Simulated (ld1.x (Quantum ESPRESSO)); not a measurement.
# Pseudopotential generation for neodymium: TM, PBE

Do these settings give a usable potential? It is generated, then checked for transferability, scattering, ghosts and hardness.

Method: ld1.x (Quantum ESPRESSO) 7.5, PBE, scalar-relativistic.

**1. The design**

The settings as typed:

```json
{"element": "neodymium (Nd, Z = 60)", "type": "norm-conserving Troullier–Martins (Kleinman–Bylander form)", "frozen core": "[Xe]", "valence charge": "6", "reference configuration": "4f4 5d0 6s2 6p0", "partial waves": "6s (bound): rc 3.35 bohr; 5d (bound, empty): rc 4.05 bohr; 4f (bound): rc 1.75 bohr; 6p (bound, empty): rc 4.20 bohr", "local potential": "the p channel", "core correction": "not asked for"}
```

The nodes and maxima of the atom's own shells, from an earlier all-electron run, set the scale for the radii.

All-electron outer shells of the reference configuration (PBE, scalar-relativistic, ld1.x):

```json
{"shell": "5s", "level (eV)": "-40.46", "outermost node (bohr)": "0.72", "outermost maximum (bohr)": "1.32"}
{"shell": "5p", "level (eV)": "-22.09", "outermost node (bohr)": "0.77", "outermost maximum (bohr)": "1.50"}
{"shell": "6s", "level (eV)": "-3.50", "outermost node (bohr)": "1.77", "outermost maximum (bohr)": "3.78"}
{"shell": "5d", "level (eV)": "-1.92", "outermost node (bohr)": "0.88", "outermost maximum (bohr)": "2.24"}
{"shell": "4f", "level (eV)": "-1.75", "outermost node (bohr)": "–", "outermost maximum (bohr)": "0.67"}
{"shell": "6p", "level (eV)": "-1.23", "outermost node (bohr)": "2.14", "outermost maximum (bohr)": "5.04"}
```

**2. Generating the potential**

Nd.in reads:

```
 &input
   title='Nd', zed=60., rel=1, dft='PBE', iswitch=3,
   config='[Xe] 4f4 5d0 6s2 6p0',
   nld=4, rlderiv=4.55, eminld=-2.0, emaxld=5.0, deld=0.02
 /
 &inputp
   pseudotype=2, tm=.true., lloc=1,
   nlcc=.false.,
   file_pseudopw='Nd.UPF', file_wfcaegen='ae.wfc', file_wfcncgen='nc.wfc', file_beta='beta', file_chi='chi'
 /
4
6S  1  0   2.00   0.00  3.35  3.35  0.0
5D  3  2   0.00   0.00  4.05  4.05  0.0
4F  4  3   4.00   0.00  1.75  1.75  0.0
6P  2  1   0.00   0.00  4.20  4.20  0.0
 &test
   configts(1)='4f4 5d0 6s2 6p0'
 /
```

Launch:

```console
$ ld1.x < Nd.in > Nd.out
```

The output, Nd.out (without the banner and most projector matrices):

```text
     Program LD1 v.7.5
     --------------------------- All-electron run ----------------------------

     Nd
     scalar relativistic calculation

     atomic number is 60.00
     dft =PBE   lsd =0 sic =0 latt =0  beta=0.20 tr2=1.0E-14
     Exchange-correlation= PBE
                           (   1   4   3   4   0   0   0)
     mesh =1257 r(mesh) = 100.04854 a.u. xmin = -7.00 dx = 0.01250
     1 Ry =  13.60569312 eV, c = 137.03599908

     n l     nl                  e(Ry)          e(Ha)          e(eV)
     1 0     1S 1( 2.00)     -3190.1189     -1595.0594    -43403.7785
     2 0     2S 1( 2.00)      -515.9784      -257.9892     -7020.2431
     2 1     2P 1( 6.00)      -461.2298      -230.6149     -6275.3515
     3 0     3S 1( 2.00)      -111.9436       -55.9718     -1523.0700
     3 1     3P 1( 6.00)       -94.6801       -47.3401     -1288.1884
     4 0     4S 1( 2.00)       -22.2614       -11.1307      -302.8824
     4 1     4P 1( 6.00)       -16.6084        -8.3042      -225.9694
     3 2     3D 1(10.00)       -70.7413       -35.3706      -962.4844
     5 0     5S 1( 2.00)        -2.9740        -1.4870       -40.4628
     5 1     5P 1( 6.00)        -1.6235        -0.8117       -22.0885
     4 2     4D 1(10.00)        -8.5754        -4.2877      -116.6739
     4 3     4F 1( 4.00)        -0.1287        -0.0644        -1.7511
     5 2     5D 1( 0.00)        -0.1409        -0.0705        -1.9173
     6 0     6S 1( 2.00)        -0.2574        -0.1287        -3.5017
     6 1     6P 1( 0.00)        -0.0905        -0.0453        -1.2318

     final scf error:  2.0E-15 reached in  33 iterations

     Etot =  -19247.976099 Ry,   -9623.988049 Ha, -261882.056035 eV

     Ekin =   20487.125564 Ry,   10243.562782 Ha,  278741.543393 eV
     Encl =  -46749.361189 Ry,  -23374.680594 Ha, -636057.462031 eV
     Eh   =    7458.516287 Ry,    3729.258143 Ha,  101478.283748 eV
     Exc  =    -444.256760 Ry,    -222.128380 Ha,   -6044.421145 eV

     normalization and overlap integrals

     s(1S/1S) =  1.000000  <r> =   0.0236  <r2> =    0.0008  r(max) =   0.0151
     s(2S/2S) =  1.000000  <r> =   0.1010  <r2> =    0.0120  r(max) =   0.0857
     s(2P/2P) =  1.000000  <r> =   0.0888  <r2> =    0.0096  r(max) =   0.0693
     s(3S/3S) =  1.000000  <r> =   0.2663  <r2> =    0.0810  r(max) =   0.2449
     s(3P/3P) =  1.000000  <r> =   0.2645  <r2> =    0.0811  r(max) =   0.2389
     s(4S/4S) =  1.000000  <r> =   0.6073  <r2> =    0.4161  r(max) =   0.5659
     s(4P/4P) =  1.000000  <r> =   0.6431  <r2> =    0.4703  r(max) =   0.5875
     s(3D/3D) =  1.000000  <r> =   0.2417  <r2> =    0.0688  r(max) =   0.1956
     s(5S/5S) =  1.000000  <r> =   1.4729  <r2> =    2.4409  r(max) =   1.3240
     s(5P/5P) =  1.000000  <r> =   1.7289  <r2> =    3.3995  r(max) =   1.5003
     s(4D/4D) =  1.000000  <r> =   0.7070  <r2> =    0.5802  r(max) =   0.6176
     s(4F/4F) =  1.000001  <r> =   1.1296  <r2> =    1.8440  r(max) =   0.6657
     s(5D/5D) =  1.000000  <r> =   3.3226  <r2> =   13.7749  r(max) =   2.2382
     s(6S/6S) =  1.000000  <r> =   4.4360  <r2> =   22.3352  r(max) =   3.7835
     s(6P/6P) =  1.000000  <r> =   6.1391  <r2> =   43.2793  r(max) =   5.0438

     ------------------------ End of All-electron run ------------------------

     --------------------- Generating NC pseudopotential ---------------------

      Generating local pot.: lloc=1, matching radius rcloc =   4.2000

      Wfc   6S  rcut= 3.339  Using Troullier-Martins method

      Wfc   5D  rcut= 4.078  Using Troullier-Martins method

      Wfc   4F  rcut= 1.743  Using Troullier-Martins method

     ------------------- End of pseudopotential generation -------------------

     [... the all-electron block is printed once more ...]


     Computing logarithmic derivative in   4.53545
     Computing logarithmic derivative in   4.53545
     Computing the partial wave expansion
     R is outside the sphere for l=    0 j= 0.00
       no projector for channel:   1
     R is outside the sphere for l=    2 j= 0.00
     R is outside the sphere for l=    3 j= 0.00

     ---------------------- Testing the pseudopotential ----------------------

     Nd
     scalar relativistic calculation

     atomic number is 60.00   valence charge is  6.00
     dft =PBE   lsd =0 sic =0 latt =0  beta=0.20 tr2=1.0E-14
     mesh =1257 r(mesh) = 100.04854 xmin = -7.00 dx = 0.01250

     n l     nl             e AE (Ry)        e PS (Ry)    De AE-PS (Ry)
     4 3     4F   1( 4.00)       -0.12871       -0.12871       -0.00000
     3 2     5D   1( 0.00)       -0.14092       -0.14092        0.00000
     1 0     6S   1( 2.00)       -0.25737       -0.25737        0.00000
     2 1     6P   1( 0.00)       -0.09054       -0.09054        0.00000

     eps = 9.0E-15  iter = 11

     Etot =  -19247.976099 Ry,   -9623.988049 Ha, -261882.056035 eV
     Etotps =   -17.148889 Ry,      -8.574445 Ha,    -233.322525 eV

     Ekin =      71.283107 Ry,      35.641554 Ha,     969.856083 eV
     Encl =     -30.071538 Ry,     -15.035769 Ha,    -409.144119 eV
     Ehrt =      17.472412 Ry,       8.736206 Ha,     237.724277 eV
     Ecxc =      -4.766744 Ry,      -2.383372 Ha,     -64.854863 eV
     Epseu=     -71.066126 Ry,     -35.533063 Ha,    -966.903903 eV

     ---------------------- End of pseudopotential test ----------------------
```

Run time: 2.1 s. Hardware: 1 thread of Neoverse-V1, shared host. (Generation and the later configuration tests together.)

Partial waves on a coarse radial grid (AE all-electron, PS pseudo):

```csv
r (bohr),6p AE,6p PS
0.210,-0.0672,0.0013
0.420,0.0876,0.0053
0.630,0.0699,0.0119
0.840,-0.0486,0.0211
1.050,-0.1420,0.0328
1.260,-0.1805,0.0471
1.470,-0.1722,0.0640
1.680,-0.1326,0.0833
1.890,-0.0756,0.1052
2.100,-0.0112,0.1295
2.310,0.0542,0.1565
2.520,0.1168,0.1858
2.730,0.1747,0.2173
2.940,0.2269,0.2505
3.150,0.2731,0.2844
3.360,0.3134,0.3178
3.570,0.3480,0.3492
3.780,0.3770,0.3772
3.990,0.4006,0.4006
4.200,0.4191,0.4191
4.410,0.4328,0.4328
4.620,0.4421,0.4421
4.830,0.4474,0.4474
5.040,0.4491,0.4491
5.250,0.4477,0.4477
5.460,0.4437,0.4437
```

**3. Transferability test**

Nd.test.in reads:

```
 &input
   title='Nd', zed=60., rel=1, dft='PBE', iswitch=2,
   config='[Xe] 4f4 5d0 6s2 6p0'
 /
 &test
   file_pseudo='Nd.UPF', nconf=8,
   configts(1)='4f4 5d0 6s2 6p0',
   configts(2)='4f4 5d0 6s1 6p0',
   configts(3)='4f4 5d0 6s0 6p0',
   configts(4)='4f3 5d0 6s0 6p0',
   configts(5)='4f2 5d0 6s0 6p0',
   configts(6)='4f3 5d1 6s1 6p0',
   configts(7)='4f4 5d0 6s1.5 6p0',
   configts(8)='4f4 5d0 6s0 6p2'
 /
```

Launch:

```console
$ ld1.x < Nd.test.in > Nd.test.out
```

Nd.test.out, the pseudopotential blocks, each with the warnings that came before it:

```text
     BEWARE! Errors in PS-KS equations
     ---------------------- Testing the pseudopotential ----------------------

     Nd
     scalar relativistic calculation

     atomic number is 60.00   valence charge is  6.00
     dft =PBE   lsd =0 sic =0 latt =0  beta=0.20 tr2=1.0E-14
     mesh =1257 r(mesh) = 100.04854 xmin = -7.00 dx = 0.01250

     n l     nl             e AE (Ry)        e PS (Ry)    De AE-PS (Ry)
     4 3     4F   1( 4.00)       -0.12871       -0.12871       -0.00000
     3 2     5D   1( 0.00)       -0.14092       -0.14092        0.00000
     1 0     6S   1( 2.00)       -0.25737       -0.25737        0.00000
     2 1     6P   1( 0.00)       -0.09054       -0.09054        0.00000

     eps = 7.7E-15  iter = 11

     Etot =  -19247.976098 Ry,   -9623.988049 Ha, -261882.056035 eV
     Etotps =   -17.148889 Ry,      -8.574444 Ha,    -233.322520 eV

     Ekin =      71.283107 Ry,      35.641553 Ha,     969.856076 eV
     Encl =     -30.071538 Ry,     -15.035769 Ha,    -409.144116 eV
     Ehrt =      17.472412 Ry,       8.736206 Ha,     237.724274 eV
     Ecxc =      -4.766744 Ry,      -2.383372 Ha,     -64.854862 eV
     Epseu=     -71.066125 Ry,     -35.533063 Ha,    -966.903892 eV

     ---------------------- End of pseudopotential test ----------------------

     ---------------------- Testing the pseudopotential ----------------------

     Nd
     [...]
     n l     nl             e AE (Ry)        e PS (Ry)    De AE-PS (Ry)
     4 3     4F   1( 4.00)       -0.56207       -0.55912       -0.00295
     3 2     5D   1( 0.00)       -0.53759       -0.53177       -0.00582  !
     1 0     6S   1( 1.00)       -0.60255       -0.59812       -0.00443
     2 1     6P   1( 0.00)       -0.38499       -0.38347       -0.00152

     eps = 7.2E-15  iter = 22

     Etot =  -19247.549946 Ry,   -9623.774973 Ha, -261876.257938 eV
     Etotps =   -16.723678 Ry,      -8.361839 Ha,    -227.537226 eV
     dEtot_ae =       0.426152 Ry
     dEtot_ps =       0.425211 Ry,   Delta E=       0.000941 Ry

     [...]
     ---------------------- End of pseudopotential test ----------------------

     ---------------------- Testing the pseudopotential ----------------------

     Nd
     [...]
     n l     nl             e AE (Ry)        e PS (Ry)    De AE-PS (Ry)
     4 3     4F   1( 4.00)       -1.07123       -1.06910       -0.00213
     3 2     5D   1( 0.00)       -0.99726       -0.96391       -0.03335  !
     1 0     6S   1( 0.00)       -0.98448       -0.93962       -0.04485  !
     2 1     6P   1( 0.00)       -0.70745       -0.66948       -0.03797  !

     eps = 8.8E-15  iter =  9

     Etot =  -19246.757139 Ry,   -9623.378569 Ha, -261865.471244 eV
     Etotps =   -15.952172 Ry,      -7.976086 Ha,    -217.040357 eV
     dEtot_ae =       1.218960 Ry
     dEtot_ps =       1.196717 Ry,   Delta E=       0.022243 Ry

     [...]
     ---------------------- End of pseudopotential test ----------------------

     Warning: n=4, l=3 expected 0 nodes, found 1
     ---------------------- Testing the pseudopotential ----------------------

     Nd
     [...]
     n l     nl             e AE (Ry)        e PS (Ry)    De AE-PS (Ry)
     4 3     4F   1( 3.00)       -2.26253       -2.47415        0.21162  !
     3 2     5D   1( 0.00)       -1.77290       -1.76339       -0.00951  !
     1 0     6S   1( 0.00)       -1.56798       -1.62639        0.05841  !
     2 1     6P   1( 0.00)       -1.21126       -1.17307       -0.03820  !

     eps = 7.0E-15  iter =  7

     Etot =  -19245.107187 Ry,   -9622.553593 Ha, -261843.022501 eV
     Etotps =   -14.195683 Ry,      -7.097842 Ha,    -193.142107 eV
     dEtot_ae =       2.868912 Ry
     dEtot_ps =       2.953206 Ry,   Delta E=      -0.084294 Ry

     [...]
     ---------------------- End of pseudopotential test ----------------------

     Warning: n=1, l=0 expected 0 nodes, found 1
     Warning: n=3, l=2 expected 0 nodes, found 1
     ---------------------- Testing the pseudopotential ----------------------

     Nd
     [...]
     n l     nl             e AE (Ry)        e PS (Ry)    De AE-PS (Ry)
     4 3     4F   1( 2.00)       -3.65761       -3.99280        0.33519  !
     3 2     5D   1( 0.00)       -2.66043       -2.64565       -0.01478  !
     1 0     6S   1( 0.00)       -2.22869       -2.73982        0.51113  !
     2 1     6P   1( 0.00)       -1.79880       -1.83913        0.04033  !

     eps = 8.6E-15  iter =  7

     Etot =  -19242.158684 Ry,   -9621.079342 Ha, -261802.906073 eV
     Etotps =   -10.967275 Ry,      -5.483638 Ha,    -149.217384 eV
     dEtot_ae =       5.817415 Ry
     dEtot_ps =       6.181613 Ry,   Delta E=      -0.364199 Ry

     [...]
     ---------------------- End of pseudopotential test ----------------------

     ---------------------- Testing the pseudopotential ----------------------

     Nd
     [...]
     n l     nl             e AE (Ry)        e PS (Ry)    De AE-PS (Ry)
     4 3     4F   1( 3.00)       -0.95286       -1.07517        0.12231  !
     3 2     5D   1( 1.00)       -0.63002       -0.66944        0.03942  !
     1 0     6S   1( 1.00)       -0.64383       -0.64851        0.00468
     2 1     6P   1( 0.00)       -0.40848       -0.39639       -0.01209  !

     eps = 7.8E-15  iter = 24

     Etot =  -19247.380659 Ry,   -9623.690329 Ha, -261873.954664 eV
     Etotps =   -16.508127 Ry,      -8.254064 Ha,    -224.604512 eV
     dEtot_ae =       0.595440 Ry
     dEtot_ps =       0.640762 Ry,   Delta E=      -0.045322 Ry

     [...]
     ---------------------- End of pseudopotential test ----------------------

     ---------------------- Testing the pseudopotential ----------------------

     Nd
     [...]
     n l     nl             e AE (Ry)        e PS (Ry)    De AE-PS (Ry)
     4 3     4F   1( 4.00)       -0.33488       -0.33320       -0.00168
     3 2     5D   1( 0.00)       -0.33034       -0.32853       -0.00181
     1 0     6S   1( 1.50)       -0.42454       -0.42392       -0.00062
     2 1     6P   1( 0.00)       -0.23197       -0.23222        0.00025

     eps = 8.3E-15  iter = 28

     Etot =  -19247.806210 Ry,   -9623.903105 Ha, -261879.744587 eV
     Etotps =   -16.979015 Ry,      -8.489508 Ha,    -231.011273 eV
     dEtot_ae =       0.169888 Ry
     dEtot_ps =       0.169874 Ry,   Delta E=       0.000015 Ry

     [...]
     ---------------------- End of pseudopotential test ----------------------

     ---------------------- Testing the pseudopotential ----------------------

     Nd
     [...]
     n l     nl             e AE (Ry)        e PS (Ry)    De AE-PS (Ry)
     4 3     4F   1( 4.00)       -0.29599       -0.31143        0.01544  !
     3 2     5D   1( 0.00)       -0.26891       -0.26310       -0.00582  !
     1 0     6S   1( 0.00)       -0.34713       -0.34032       -0.00681  !
     2 1     6P   1( 2.00)       -0.16395       -0.16242       -0.00154

     eps = 3.9E-15  iter = 13

     Etot =  -19247.625972 Ry,   -9623.812986 Ha, -261877.292326 eV
     Etotps =   -16.803147 Ry,      -8.401574 Ha,    -228.618462 eV
     dEtot_ae =       0.350126 Ry
     dEtot_ps =       0.345742 Ry,   Delta E=       0.004384 Ry

     [...]
     ---------------------- End of pseudopotential test ----------------------
```

The tests as a table, with energies relative to 4f4 5d0 6s2 6p0. A star marks tests that logged a warning.

| valence configuration | charge | ΔE all-electron (eV) | error AE − PS (meV) |
| --- | --- | --- | --- |
| 4f4 5d0 6s1 6p0 | +1 | 5.798 | +13 |
| 4f4 5d0 6s0 6p0 | +2 | 16.585 | +303 |
| 4f3 5d0 6s0 6p0 * | +3 | 39.034 | -1147 |
| 4f2 5d0 6s0 6p0 * | +4 | 79.150 | -4955 |
| 4f3 5d1 6s1 6p0 | +1 | 8.101 | -617 |
| 4f4 5d0 6s1.5 6p0 | +0.5 | 2.311 | +0.2 |
| 4f4 5d0 6s0 6p2 | 0 | 4.764 | +60 |

**4. Logarithmic derivatives**

Taken from the files of the generation run. The phase is arctan(r·u′/u) with u = r·R, unwrapped, with energies in Ry. A pole is an energy at which the radial function vanishes at the test radius. The pseudo phase is shifted by a multiple of π to meet the all-electron one at the reference energy. Levels narrower than the energy grid can be missing from the poles. The last column is the largest difference on the grid between −1 and +1 Ry.

```tsv
channel	radius (bohr)	reference (Ry)	poles AE	poles PS	window around the reference with phases within 0.05 rad (Ry)	largest difference near zero (rad)
s	4.54	-0.26	0.30, 3.18	0.24, 1.21, 4.12	below 0.4	2.602
p	4.54	-0.09	-1.61, 0.87, 3.94	0.75, 2.68	-1.6 to 0.9	0.045
d	4.54	-0.14	0.02, 2.00	0.04, 2.79	below 0.3	1.143
f	4.54	-0.13	-0.13, 1.46, 3.81	-0.13, 2.26	below 0.1	0.990
```

Phases (rad) along the scan:

| E (Ry) | s AE | s PS | d AE | d PS |
| --- | --- | --- | --- | --- |
| -2.00 | 1.394 | 1.393 | 1.411 | 1.412 |
| -1.52 | 1.357 | 1.356 | 1.386 | 1.387 |
| -1.04 | 1.280 | 1.278 | 1.341 | 1.344 |
| -0.56 | 0.966 | 0.961 | 1.223 | 1.230 |
| -0.08 | -1.269 | -1.274 | -1.320 | -1.315 |
| 0.40 | -1.608 | -1.657 | -1.892 | -1.820 |
| 0.88 | -1.764 | -4.366 | -3.494 | -2.351 |
| 1.36 | -2.219 | -4.761 | -4.528 | -4.193 |
| 1.84 | -4.275 | -4.906 | -4.683 | -4.550 |
| 2.32 | -4.580 | -5.458 | -4.767 | -4.655 |
| 2.80 | -4.670 | -7.491 | -4.868 | -4.713 |
| 3.28 | -4.723 | -7.734 | -5.227 | -4.761 |
| 3.76 | -4.770 | -7.814 | -7.433 | -4.817 |
| 4.24 | -4.834 | -7.867 | -7.723 | -4.926 |
| 4.72 | -4.990 | -7.925 | -7.801 | -5.531 |

**5. Cutoff and ghost test in a Bessel basis**

This step uses the generator's waves and projectors in a separate script. Basis: spherical Bessel functions vanishing at 20 bohr, q² up to the cutoff; potential fixed at the reference.

All-electron valence levels (Ry): 6s -0.2574, 5d -0.1409, 4f -0.1287, 6p -0.0905. The lowest levels of each channel (Ry) by cutoff; the last column sums, over occupied levels, occupation times the distance from the level at 400 Ry. A positive value at high cutoff is not a bound level.

| cutoff (Ry) | s #1 | d #1 | f #1 | p #1 | Σ f·Δε (mRy) |
| --- | --- | --- | --- | --- | --- |
| 8 | -0.2572 | -0.1327 | 0.0894 | -0.0905 | 872.9 |
| 21 | -0.2574 | -0.1409 | 0.0894 | -0.0905 | 872.5 |
| 45 | -0.2574 | -0.1409 | 0.0894 | -0.0905 | 872.5 |
| 70 | -0.2574 | -0.1409 | 0.0892 | -0.0905 | 871.8 |
| 120 | -0.2574 | -0.1409 | -0.1261 | -0.0905 | 10.4 |
| 140 | -0.2574 | -0.1409 | -0.1283 | -0.0905 | 1.6 |
| 180 | -0.2574 | -0.1409 | -0.1285 | -0.0905 | 0.9 |
| 230 | -0.2574 | -0.1409 | -0.1287 | -0.0905 | 0.0 |
| 400 | -0.2574 | -0.1409 | -0.1287 | -0.0905 | 0.0 |

The sum stays within 10 mRy from 140 Ry and within 1 mRy from 180 Ry. The sum leaves out empty levels, which can need more. Ghost test: no level below the all-electron spectrum of its channel (s, d, f, p tested).

**6. Results**

| quantity | value |
| --- | --- |
| cutoffs for 10 and 1 mRy, occupied levels | 140 Ry and 180 Ry |
| bound ghosts | none found |
| largest test error (AE − PS) | -4955 meV, for 4f2 5d0 6s0 6p0 (one of 3 tests with a warning) |
| largest phase difference near zero energy, channels read | 2.602 rad |

What this shows: By total energies transferability is poor: the largest error is 4955 meV on 79.1 eV, for 4f2 5d0 6s0 6p0. That test lies far up in energy; among those under 40 eV, nearer to bonding, the largest error is 1147 meV. By its cutoff, 140 Ry for the looser tolerance, it is very hard. The slowest occupied level is 4f: taken alone it needs 140 Ry to come within 1 mRy, against 8 Ry for 6s. It is free of bound ghosts as far as tested. Of the channels read, s scatters worst near zero energy, by up to 2.60 rad. The pseudo curves have a pole with no partner nearby in the atom's: s at 1.21 Ry. At positive energy that is a spurious or a displaced resonance. These are tests on the free atom; a crystal test is still owed.
